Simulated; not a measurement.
# C5H10O2 (4-methyl-1,3-dioxane) at MP2/6-31G(d) (spherical functions)

Aim: the energy change on altering one bond length of C5H10O2 (4-methyl-1,3-dioxane) at MP2/6-31G* (spherical functions), from 2 runs. 

The results are computed with an electronic-structure code.

25 further runs of the same task are left out: 25 set aside as unsound or not needed. Runs told in other sessions of the task aren't counted.

## 1. The structure to begin with

The species is C5H10O2 (17 atoms), meant as a singlet with charge 0. SMILES: `CC1CCOCO1`. Geometry: relaxed at PBE0-D4/def2-TZVP. This is a higher conformer, about 13 kJ/mol above the lowest found by a separate search.

Some bond lengths: C1–C2 1.520 Å, C2–C3 1.527 Å, C3–C4 1.517 Å, C4–O5 1.413 Å, O5–C6 1.395 Å, C2–O7 1.426 Å, C6–O7 1.394 Å, C1–H8 1.091 Å, C1–H9 1.092 Å, C1–H10 1.093 Å, C2–H11 1.093 Å, C3–H12 1.093 Å, C3–H13 1.094 Å, C4–H14 1.101 Å, C4–H15 1.091 Å, C6–H16 1.104 Å. Some angles: C1–C2–C3 113.8°, C1–C2–O7 112.1°, C3–C2–O7 109.4°, C2–C3–C4 110.5°, C3–C4–O5 110.1°, C4–O5–C6 110.2°, O5–C6–O7 113.1°, C2–O7–C6 113.5°, C1–C2–H11 108.1°, C3–C2–H11 109.0°.

## 2. A single-point energy at MP2/6-31G(d) (spherical functions)

molecule.yaml reads:

```yaml
crystal:
  periodic: [false, false, false]
  atoms:
    - symbol: C
      position_ang: [0.210760, -1.632870, -0.724210]
    - symbol: C
      position_ang: [0.886880, -0.297200, -0.462930]
    - symbol: C
      position_ang: [0.070700, 0.907180, -0.926650]
    - symbol: C
      position_ang: [-1.043240, 1.204310, 0.059710]
    - symbol: O
      position_ang: [-0.515170, 1.328310, 1.364660]
    - symbol: C
      position_ang: [0.148030, 0.156820, 1.729980]
    - symbol: O
      position_ang: [1.237200, -0.132500, 0.909770]
    - symbol: H
      position_ang: [0.809890, -2.442320, -0.303440]
    - symbol: H
      position_ang: [-0.791670, -1.692680, -0.296330]
    - symbol: H
      position_ang: [0.119940, -1.796610, -1.800680]
    - symbol: H
      position_ang: [1.848300, -0.296470, -0.982940]
    - symbol: H
      position_ang: [0.727670, 1.779090, -0.980740]
    - symbol: H
      position_ang: [-0.337810, 0.729660, -1.925630]
    - symbol: H
      position_ang: [-1.807030, 0.411500, 0.045760]
    - symbol: H
      position_ang: [-1.538910, 2.148020, -0.172300]
    - symbol: H
      position_ang: [-0.569470, -0.682110, 1.732170]
    - symbol: H
      position_ang: [0.543910, 0.307850, 2.733810]
basis:
  gaussian:
    orbitals: 6-31G_st_-spherical.json
correlation:
  method: mp2
  frozen_orbitals: {C: 1, H: 0, O: 1}
accuracy: high
```

The basis set 6-31G* is read from a file made from the Basis Set Exchange's data (not shown).

Launch:

```
dft run molecule.yaml --threads 1 --pin off --max-ram 3480MiB --events-out events.jsonl --progress --plain --runs-dir runs
```

The program printed:

```text
Warning: RAYON_NUM_THREADS=1 ignored (pool sized by the plan → 1); use --threads N
Functional definition: HF
  name "HF"
  exchange = exact_x
  correlation = 0
3054 factors; integrals over basis functions are off by at most 3.6e-9 eV
mean field evaluation 1: about -9380.5513 eV, gradient 3.8e1 eV
mean field evaluation 2: about -9380.5543 eV, gradient 3.8e1 eV
mean field evaluation 4: about -9384.2293 eV, gradient 4.9e0 eV
mean field evaluation 8: about -9384.2866 eV, gradient 1.1e-4 eV
mean field -9384.28657994 eV, -344.8661709150 hartree, gradient 2.5e-8 eV, S^2 0.000000; 0 other end points of the search recorded, 0 dependent functions left out
7 core orbitals not correlated: weight in the atoms' cores, before any rotation towards them, 1.000 or more for the frozen orbitals, at most 0.000 for the correlated occupied ones
reference -9384.28657994 eV, -344.8661709150 hartree; 21, 21 occupied and 90, 90 virtual orbitals, 3054 factors
second order -26.98160841 eV of doubles, -0.00000000 eV of singles
Total energy: -9411.26818835 eV, -345.8577267352 hartree
```

Run time: 8.7 s. Hardware: 1 thread of Arm Neoverse V2, shared host; peak memory 0.48 GiB.

## 3. The distorted shape at the same level

input.yaml reads:

```yaml
crystal:
  periodic: [false, false, false]
  atoms:
    - {symbol: C, position_ang: [-0.600588, -3.235682, -1.037748]}
    - {symbol: C, position_ang: [0.886880, -0.297200, -0.462930]}
    - {symbol: C, position_ang: [0.070700, 0.907180, -0.926650]}
    - {symbol: C, position_ang: [-1.043240, 1.204310, 0.059710]}
    - {symbol: O, position_ang: [-0.515170, 1.328310, 1.364660]}
    - {symbol: C, position_ang: [0.148030, 0.156820, 1.729980]}
    - {symbol: O, position_ang: [1.237200, -0.132500, 0.909770]}
    - {symbol: H, position_ang: [-0.001458, -4.045132, -0.616978]}
    - {symbol: H, position_ang: [-1.603018, -3.295492, -0.609868]}
    - {symbol: H, position_ang: [-0.691408, -3.399422, -2.114218]}
    - {symbol: H, position_ang: [1.848300, -0.296470, -0.982940]}
    - {symbol: H, position_ang: [0.727670, 1.779090, -0.980740]}
    - {symbol: H, position_ang: [-0.337810, 0.729660, -1.925630]}
    - {symbol: H, position_ang: [-1.807030, 0.411500, 0.045760]}
    - {symbol: H, position_ang: [-1.538910, 2.148020, -0.172300]}
    - {symbol: H, position_ang: [-0.569470, -0.682110, 1.732170]}
    - {symbol: H, position_ang: [0.543910, 0.307850, 2.733810]}
basis:
  gaussian:
    orbitals: 6-31G_st_-spherical.json
correlation:
  method: mp2
  frozen_orbitals: {C: 1, H: 0, O: 1}
accuracy: high
```

The basis set 6-31G* is read from a file made from the Basis Set Exchange's data (not shown).

Launch:

```
dft run input.yaml --threads 1 --pin off --max-ram 3480MiB --events-out events.jsonl --progress --plain --runs-dir runs
```

The program printed:

```text
Warning: RAYON_NUM_THREADS=1 ignored (pool sized by the plan → 1); use --threads N
[... 4 set-up lines as earlier in the session ...]
2980 factors; integrals over basis functions are off by at most 9.0e-9 eV
mean field evaluation 1: about -9370.9125 eV, gradient 4.6e1 eV
mean field evaluation 2: about -9370.9155 eV, gradient 4.6e1 eV
mean field evaluation 4: about -9377.2451 eV, gradient 1.0e1 eV
mean field evaluation 8: about -9377.6407 eV, gradient 2.3e-1 eV
mean field -9377.63952588 eV, -344.6218961837 hartree, gradient 1.5e-8 eV, S^2 0.000000; 0 other end points of the search recorded, 0 dependent functions left out; unrestricted orbitals would lower it
mean field evaluation 16: about -9378.6042 eV, gradient 7.2e0 eV
unrestricted determinant -9380.87486164 eV, -344.7407925799 hartree, S^2 0.9874
7 core orbitals not correlated: weight in the atoms' cores, before any rotation towards them, 1.000 or more for the frozen orbitals, at most 0.000 for the correlated occupied ones
reference -9377.63952588 eV, -344.6218961837 hartree; 21, 21 occupied and 90, 90 virtual orbitals, 2980 factors
second order -28.50852021 eV of doubles, -0.00000000 eV of singles
Total energy: -9406.14804609 eV, -345.6695649776 hartree
```

Run time: 13 s. Hardware: 1 thread of Arm Neoverse V2, shared host; peak memory 0.53 GiB.

## 4. What came out

At MP2/6-31G* (spherical functions), 7 core orbitals frozen:

| quantity | value |
| --- | --- |
| first shape: total energy | -345.85773 Eh |
| first shape: correlation energy (7 core orbitals frozen) | -991.6 mEh |
| distorted shape: total energy | -345.66956 Eh |
| distorted shape: correlation energy (7 core orbitals frozen) | -1047.7 mEh |
| energy change with the C1–C2 bond stretched from 1.520 to 3.343 Å | 5.120 eV |

**Reading.** One bond (distorted shape) is far stretched, which a spin-restricted single reference describes badly; perturbation theory on it can break down and give far too much correlation. With the C1–C2 bond stretched from 1.520 to 3.343 Å the energy rises by 5.12 eV (118 kcal/mol). The first shape isn't relaxed at this level, so the change isn't measured from a minimum. A restricted reference can't describe the breaking bond well at this length. The restricted solution (distorted shape) is unstable to spin breaking: an unrestricted one lies lower.
